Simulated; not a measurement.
# Two self-consistent states of K2LiVF4

Aim: solve K2LiVF4 (derived from a known structure by exchanging atoms) from each of its saved states, at one geometry and mesh, and see which is lowest and how they differ.

Method: DFT, PBE, plane waves, PAW.

### Step 1. The cell

Cell: a = 5.634 Å, b = 6.124 Å, c = 7.540 Å, α = 88.90°, β = 88.83°, γ = 87.28°. First neighbours, in Å of the first eight atoms: F1: 1 V at 1.83, 2 Li at 1.91 to 2.03; F2: 1 V at 1.78, 2 Li at 2.01 to 2.13; F3: 1 V at 1.58; F4: 1 V at 1.65; F5: 1 V at 1.87, 1 Li at 2.06, 1 K at 2.70; F6: 1 V at 1.63, 1 Li at 2.06; F7: 1 V at 1.72, 1 Li at 2.02; F8: 1 V at 1.74, 1 Li at 2.08.

As a file:

```cif
data_structure
_symmetry_space_group_name_H-M 'P 1'
_symmetry_Int_Tables_number 1
_cell_length_a 5.6341
_cell_length_b 6.1238
_cell_length_c 7.5397
_cell_angle_alpha 88.897
_cell_angle_beta 88.833
_cell_angle_gamma 87.284
_cell_volume 259.74
loop_
_atom_site_label
_atom_site_type_symbol
_atom_site_fract_x
_atom_site_fract_y
_atom_site_fract_z
_atom_site_occupancy
F1 F 0.07779 0.09019 0.84212 1
F2 F 0.89924 0.89856 0.15849 1
F3 F 0.27455 0.27669 0.53393 1
F4 F 0.71344 0.72253 0.46261 1
F5 F 0.20160 0.56353 0.82464 1
F6 F 0.43906 0.78263 0.17831 1
F7 F 0.78269 0.44686 0.16577 1
F8 F 0.56152 0.19915 0.82022 1
Li1 Li 0.17539 0.82464 0.99408 1
Li2 Li 0.83252 0.18987 0.00383 1
K1 K 0.21850 0.76167 0.50147 1
K2 K 0.80461 0.21104 0.49284 1
V1 V 0.70250 0.70157 0.24479 1
V2 V 0.28322 0.28291 0.74247 1
K3 K 0.30696 0.28992 0.17778 1
K4 K 0.69541 0.70936 0.82509 1
```

The states: A, V13 up, V14 up (collinear spin); B, V13 up, V14 down (collinear spin). Each run reads its own saved solution as saved_state.

### Step 2. State A: the run

input.yaml

```yaml
crystal:
  lattice:
    - [4.086922, 3.877892, -0.049952]
    - [4.420399, -4.237713, -0.048242]
    - [0.119199, 0.000361, -7.538732]
  atoms:
    - { symbol: F, position: [0.077791, 0.090185, 0.842124] }
    - { symbol: F, position: [0.899245, 0.898557, 0.158486] }
    - { symbol: F, position: [0.27455, 0.276691, 0.53393] }
    - { symbol: F, position: [0.713442, 0.722528, 0.462614] }
    - { symbol: F, position: [0.201599, 0.563528, 0.824637] }
    - { symbol: F, position: [0.439063, 0.782628, 0.178314] }
    - { symbol: F, position: [0.782694, 0.446857, 0.165774] }
    - { symbol: F, position: [0.561518, 0.199154, 0.820223] }
    - { symbol: Li, position: [0.175395, 0.824635, 0.994085] }
    - { symbol: Li, position: [0.832524, 0.189868, 0.003835] }
    - { symbol: K, position: [0.218496, 0.761667, 0.501465] }
    - { symbol: K, position: [0.804607, 0.211042, 0.492837] }
    - { symbol: V, position: [0.702501, 0.701566, 0.244794], spin: 2.0 }
    - { symbol: V, position: [0.283218, 0.282909, 0.742472], spin: 2.0 }
    - { symbol: K, position: [0.306959, 0.289919, 0.17778] }
    - { symbol: K, position: [0.695407, 0.709362, 0.825092] }
kpoints:
  mp_grid: { grid: [3, 3, 3], shift: [0.5, 0.5, 0.0] }
magnetization:
  spin_polarized: true
scf:
  occupations: { method: fermi_dirac, width: 0.024 }
  lower_state_search: "off"
  max_iter: 200
hamiltonian:
  pseudopotentials: { kind: paw }
  xc: pbe
basis:
  ecutwfc: 420
  fft_grid_basis: typed
output:
  forces: true
  stress: true
  eigenvalues: true
  bader: true
  populations: true
  elf: true
  write_potential: true
  volumetric_format: npy
  dos:
    e_range: [-12, 8]
    de: 0.05
    projected: { site_lists: { F: [F], K: [K], Li: [Li], V: [V] } }
checkpoint:
  read: saved_state
```

The log of the run (excerpt; [...] marks lines left out):

```text
Warning: checkpoint.read: basis.xc_grid differs: saved 1, current 2 (points along each axis for each point of the dense box; where the key is left out runs that use forces, runs that use the stress, dielectric runs by a finite field, finite-displacement phonons, runs of [...]
Warning: RAYON_NUM_THREADS=2 ignored (pool sized by the plan → 2); use --threads N
[...]
Pseudopotentials: kind: paw
Pseudopotential: F, paw, valence charge 7, recommended cutoff 420 eV (normal), F.paw
Pseudopotential: Li, paw, valence charge 3, recommended cutoff 420 eV (normal), Li.paw
Pseudopotential: K, paw, valence charge 9, recommended cutoff 420 eV (normal), K.paw
Pseudopotential: V, paw, valence charge 13, recommended cutoff 420 eV (normal), V.paw
Functional definition: PBE
[...]
Crystal: 16 atoms, lattice volume = 259.745 Å³
Basis set: ecut = 420 eV, 5101 PW (Γ), exchange–correlation on 80×90×108 points (8 copies of the dense FFT grid, shifted against one another)
Bands: 80, of which v1, the nominal top of the filled ones, is band 62 counted from 1 (61 counted from 0)
Symmetry: 1 space group operations
Space group: P1 (ITA 1), of the structure as read, at distance tolerance 6.4e-5 Å
Magnetic group: BNS 1.1 (UNI 1), of the structure as read, at distance tolerance 6.4e-5 Å
k-points: 14 of 27 (time reversal used)
[...]
Starting moments: Σ|m| = 4 μB on 2 of 16 sites; this step starts from the density that it was given
[...]
--- Stress (GPa, compression-positive) ---
       19.425853       2.320540      -1.697870
        2.320540      20.871446      -1.671309
       -1.697872      -1.671314      29.059411
  P = ⅓ Tr σ = 23.1189 GPa (231.189 kbar)
--- Band table (eV; the first three rows and the last of 28) ---
[...]
--- Löwdin populations: 16 sites ---
  site symbol       q [e]    m [muB]
     0      F      7.6403     0.0533
     1      F      7.6213     0.0635
     2      F      7.4445     0.0443
     3      F      7.5048     0.0443
     4      F      7.6457     0.0452
     5      F      7.4998     0.0459
     6      F      7.5607     0.0343
     7      F      7.5667     0.0429
     8     Li      2.3500    -0.0001
     9     Li      2.3495    -0.0079
    10      K      8.5124     0.0141
    11      K      8.5172     0.0024
    12      V     11.9756     2.1445
    13      V     12.0217     2.3665
    14      K      8.5958    -0.0321
    15      K      8.4954     0.0298
  spilling = 0.005633 (of n_electrons = 124.000000)
--- Bader charges: 16 sites ---
  site symbol  charge [e]  shift [e]    m [muB]
     0      F     -0.9831     0.0012     0.1115
     1      F     -0.9839     0.0017     0.0829
     2      F     -0.8434     0.0027     0.1182
     3      F     -0.8561     0.0026     0.1008
     4      F     -0.9748     0.0006     0.0952
     5      F     -0.8963     0.0028     0.0788
     6      F     -0.9427     0.0022     0.0815
     7      F     -0.9354     0.0020     0.1056
     8     Li      0.8892     0.0005     0.0047
     9     Li      0.8884     0.0005     0.0028
    10      K      0.6414     0.0000     0.0418
    11      K      0.6455     0.0000     0.0181
    12      V      1.6227     0.0088     2.0238
    13      V      1.4994     0.0059     2.2070
    14      K      0.5696     0.0000     0.0024
    15      K      0.6595     0.0000     0.0377
  estimated error of the sums over rays = 5.0e-4 e
```

It took 2.8 min on 2 threads of an Arm CPU, shared host; peak memory 0.8 GiB.

### Step 3. What state A looks like

Counts of states in windows (eV from the Fermi level; tetrahedra), total and projected:

| from | to | total | up | down | F p | K s | V d |
| --- | --- | --- | --- | --- | --- | --- | --- |
| -8.0 | -7.0 | 1.00 | 0.00 | 1.00 | 0.98 | 0.00 | 0.01 |
| -7.0 | -6.0 | 0.00 | 0.00 | 0.00 | 0.00 | 0.00 | 0.00 |
| -6.0 | -5.0 | 0.00 | 0.00 | 0.00 | 0.00 | 0.00 | 0.00 |
| -5.0 | -4.0 | 0.00 | 0.00 | 0.00 | 0.00 | 0.00 | 0.00 |
| -4.0 | -3.0 | 0.00 | 0.00 | 0.00 | 0.00 | 0.00 | 0.00 |
| -3.0 | -2.0 | 0.00 | 0.00 | 0.00 | 0.00 | 0.00 | 0.00 |
| -2.0 | -1.0 | 4.07 | 3.86 | 0.22 | 0.47 | 0.45 | 2.81 |
| -1.0 | 0.0 | 3.35 | 2.22 | 1.12 | 0.25 | 1.13 | 1.04 |
| 0.0 | 1.0 | 8.62 | 5.93 | 2.69 | 0.91 | 1.51 | 4.02 |
| 1.0 | 2.0 | 13.23 | 3.13 | 10.10 | 1.00 | 1.48 | 6.21 |

The bands computed are complete only to about 3.0 eV above the Fermi level.

Gathered by element (positive charge: electrons given up):

| element | atoms | Bader charge (e) | Bader volume (Å³) | Löwdin charge (e) | Bader moment, size (μB) |
| --- | --- | --- | --- | --- | --- |
| F | 8 | -0.98 to -0.84 | 16.0 to 17.9 | -0.64 to -0.45 | 0.08 to 0.12 |
| Li | 2 | +0.89 | 3.7 to 3.8 | +0.65 | 0.00 |
| K | 4 | +0.57 to +0.66 | 22.6 to 24.1 | +0.40 to +0.50 | 0.00 to 0.04 |
| V | 2 | +1.50 to +1.62 | 10.5 to 12.5 | +0.98 to +1.02 | 2.02 to 2.21 |

The Löwdin projection spills 0.6 % of the electrons and depends on the orbitals chosen; where it disagrees with Bader's partition, neither is an observable.

The main site moments: V13 up, V14 up.

### Step 4. Run from state B

Edit input.yaml of step 2 so:

```diff
@@ -19,3 +19,3 @@
     - { symbol: V, position: [0.702501, 0.701566, 0.244794], spin: 2.0 }
-    - { symbol: V, position: [0.283218, 0.282909, 0.742472], spin: 2.0 }
+    - { symbol: V, position: [0.283218, 0.282909, 0.742472], spin: -2.0 }
     - { symbol: K, position: [0.306959, 0.289919, 0.17778] }
```

The log of the run (excerpt; [...] marks lines left out):

```text
Warning: checkpoint.read: basis.xc_grid differs: saved 1, current 2 (points along each axis for each point of the dense box; where the key is left out runs that use forces, runs that use the stress, dielectric runs by a finite field, finite-displacement phonons, runs of [...]
Warning: RAYON_NUM_THREADS=2 ignored (pool sized by the plan → 2); use --threads N
[...]
[... 6 set-up lines as earlier in the session ...]
[...]
Crystal: 16 atoms, lattice volume = 259.745 Å³
Basis set: ecut = 420 eV, 5101 PW (Γ), exchange–correlation on 80×90×108 points (8 copies of the dense FFT grid, shifted against one another)
[...]
     7      F      7.5667    -0.0478
     8     Li      2.3489    -0.0144
     9     Li      2.3484     0.0146
    10      K      8.5079    -0.0276
    11      K      8.5124    -0.0220
    12      V     11.9794     2.1714
    13      V     12.0296    -2.4001
    14      K      8.5849     0.0900
    15      K      8.4930    -0.0855
  spilling = 0.005720 (of n_electrons = 124.000000)
--- Bader charges: 16 sites ---
  site symbol  charge [e]  shift [e]    m [muB]
     0      F     -0.9836     0.0012    -0.1138
     1      F     -0.9873     0.0017     0.1042
     2      F     -0.8433     0.0027    -0.1142
     3      F     -0.8557     0.0026     0.0785
     4      F     -0.9730     0.0006    -0.1167
     5      F     -0.8913     0.0028     0.1097
     6      F     -0.9418     0.0022     0.1101
     7      F     -0.9349     0.0020    -0.1327
     8     Li      0.8891     0.0005    -0.0035
     9     Li      0.8879     0.0005     0.0026
    10      K      0.6430     0.0000    -0.0263
    11      K      0.6480     0.0000    -0.0132
    12      V      1.6159     0.0088     2.0379
    13      V      1.4880     0.0059    -2.2355
    14      K      0.5781     0.0000     0.0686
    15      K      0.6612     0.0000    -0.0639
  estimated error of the sums over rays = 4.6e-4 e
```

Wall time 2.5 min (2 threads of an Arm CPU, shared host); peak memory 0.81 GiB.

### Step 5. State B: levels and charges

States per cell by energy window, from dos.tsv and pdos.tsv (tetrahedra; eV from the Fermi level):

| from | to | total | up | down | F p | K s | V d |
| --- | --- | --- | --- | --- | --- | --- | --- |
| -8.0 | -7.0 | 1.00 | 1.00 | 0.00 | 0.98 | 0.00 | 0.01 |
| -7.0 | -6.0 | 0.00 | 0.00 | 0.00 | 0.00 | 0.00 | 0.00 |
| -6.0 | -5.0 | 0.00 | 0.00 | 0.00 | 0.00 | 0.00 | 0.00 |
| -5.0 | -4.0 | 0.00 | 0.00 | 0.00 | 0.00 | 0.00 | 0.00 |
| -4.0 | -3.0 | 0.00 | 0.00 | 0.00 | 0.00 | 0.00 | 0.00 |
| -3.0 | -2.0 | 0.00 | 0.00 | 0.00 | 0.00 | 0.00 | 0.00 |
| -2.0 | -1.0 | 3.59 | 2.14 | 1.46 | 0.39 | 0.56 | 2.27 |
| -1.0 | 0.0 | 4.30 | 1.75 | 2.55 | 0.38 | 1.11 | 1.79 |
| 0.0 | 1.0 | 8.06 | 3.85 | 4.22 | 0.86 | 1.49 | 3.70 |
| 1.0 | 2.0 | 13.49 | 6.91 | 6.57 | 1.01 | 1.45 | 6.25 |

The bands computed are complete only to about 3.1 eV above the Fermi level.

By element, from the tables in the log (a charge is positive for electrons lost):

| element | atoms | Bader charge (e) | Bader volume (Å³) | Löwdin charge (e) | Bader moment, size (μB) |
| --- | --- | --- | --- | --- | --- |
| F | 8 | -0.99 to -0.84 | 15.9 to 18.0 | -0.65 to -0.44 | 0.08 to 0.13 |
| Li | 2 | +0.89 | 3.7 to 3.8 | +0.65 | 0.00 |
| K | 4 | +0.58 to +0.66 | 22.6 to 23.9 | +0.42 to +0.51 | 0.01 to 0.07 |
| V | 2 | +1.49 to +1.62 | 10.5 to 12.6 | +0.97 to +1.02 | 2.04 to 2.24 |

The Löwdin projection spills 0.6 % of the electrons and depends on the orbitals chosen; where it disagrees with Bader's partition, neither is an observable.

The main site moments: V13 up, V14 down.

### Step 6. Comparison

| state | free energy (meV/atom) | largest site moment (μB) | size of the net moment (μB/cell) | gap (eV) | pressure (GPa) | largest force (eV/Å) | SCF cycles |
| --- | --- | --- | --- | --- | --- | --- | --- |
| A | 1.3 | 2.21 | 5.11 | metal | 23.1 | 11.36 | 22 |
| B | 0.0 | 2.24 | 0.31 | metal | 23.1 | 11.43 | 18 |

State B lies lowest, 1.3 meV per atom under state A. Every run converged, so convergence alone does not show that a state is the lowest.

Limits of this run: the k mesh is coarse if the cell is a metal; atoms or cell far from equilibrium.
